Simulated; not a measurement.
# CuS (Covellite): the cost of one run

Computed with an electronic-structure code (DFT r²SCAN, scalar-relativistic, plane waves, PAW, unless a step's input says otherwise).

**1. The system as given**

Symmetry: Cmcm, No. 63, orthorhombic system. The conventional cell has a = 3.763 Å, b = 6.568 Å, c = 16.225 Å, α = 90.00°, β = 90.00°, γ = 90.00°. Around Cu (site symmetry m2m) lie 3 S at 2.17 to 2.18 Å. Cu (site symmetry m) is surrounded by 4 S at 2.28 to 2.33 Å. S (site symmetry m2m) is surrounded by 5 Cu at 2.17 to 2.33 Å. S (site symmetry m) is surrounded by 1 S at 2.03 Å and 3 Cu at 2.28 to 2.32 Å.

Coordinates:

```
CELL_PARAMETERS angstrom
1.88150 -3.28400 0.00000
1.88150 3.28400 0.00000
0.00000 0.00000 16.22500
ATOMIC_POSITIONS crystal
Cu 0.63770 0.36230 0.75000
Cu 0.36230 0.63770 0.25000
Cu 0.66280 0.33720 0.10700
Cu 0.33720 0.66280 0.60700
Cu 0.33720 0.66280 0.89300
Cu 0.66280 0.33720 0.39300
S 0.69320 0.30680 0.25000
S 0.30680 0.69320 0.75000
S 0.99920 0.00080 0.06270
S 0.00080 0.99920 0.56270
S 0.00080 0.99920 0.93730
S 0.99920 0.00080 0.43730
```

The moments start at Cu 1.00 μB.

**2. First run, at the start cell**

input.yaml

```yaml
crystal:
  lattice:
    - [1.8815, -3.284, 0.0]
    - [1.8815, 3.284, 0.0]
    - [0.0, 0.0, 16.225]
  atoms:
    - { symbol: Cu, position: [0.6377, 0.3623, 0.75], spin: 1.0 }
    - { symbol: Cu, position: [0.3623, 0.6377, 0.25], spin: 1.0 }
    - { symbol: Cu, position: [0.6628, 0.3372, 0.107], spin: 1.0 }
    - { symbol: Cu, position: [0.3372, 0.6628, 0.607], spin: 1.0 }
    - { symbol: Cu, position: [0.3372, 0.6628, 0.893], spin: 1.0 }
    - { symbol: Cu, position: [0.6628, 0.3372, 0.393], spin: 1.0 }
    - { symbol: S, position: [0.6932, 0.3068, 0.25] }
    - { symbol: S, position: [0.3068, 0.6932, 0.75] }
    - { symbol: S, position: [0.9992, 0.0008, 0.0627] }
    - { symbol: S, position: [0.0008, 0.9992, 0.5627] }
    - { symbol: S, position: [0.0008, 0.9992, 0.9373] }
    - { symbol: S, position: [0.9992, 0.0008, 0.4373] }
basis:
  ecutwfc: 420
  ecutrho_ratio: 4
kpoints:
  mp_grid: { grid: [6, 6, 2] }
hamiltonian:
  xc: pbe
scf:
  occupations: { method: gaussian, width: 0.05 }
output:
  forces: true
  stress: true
  eigenvalues: true
  populations: true
magnetization:
  spin_polarized: true
relax:
  f_tol: 0.03
  max_steps: 60
  cell: { stress_tol: 0.3 }
```

On the command line:

```console
dft run input.yaml --threads 8 --pin off --max-ram 22528MiB --backend cpu --events-out ev --progress --plain --runs-dir out
```

What time and memory should one allow on 8 threads of Intel Xeon 6975P-C (Granite Rapids), shared host?

About 43 s, with a peak of 1.6 GiB.
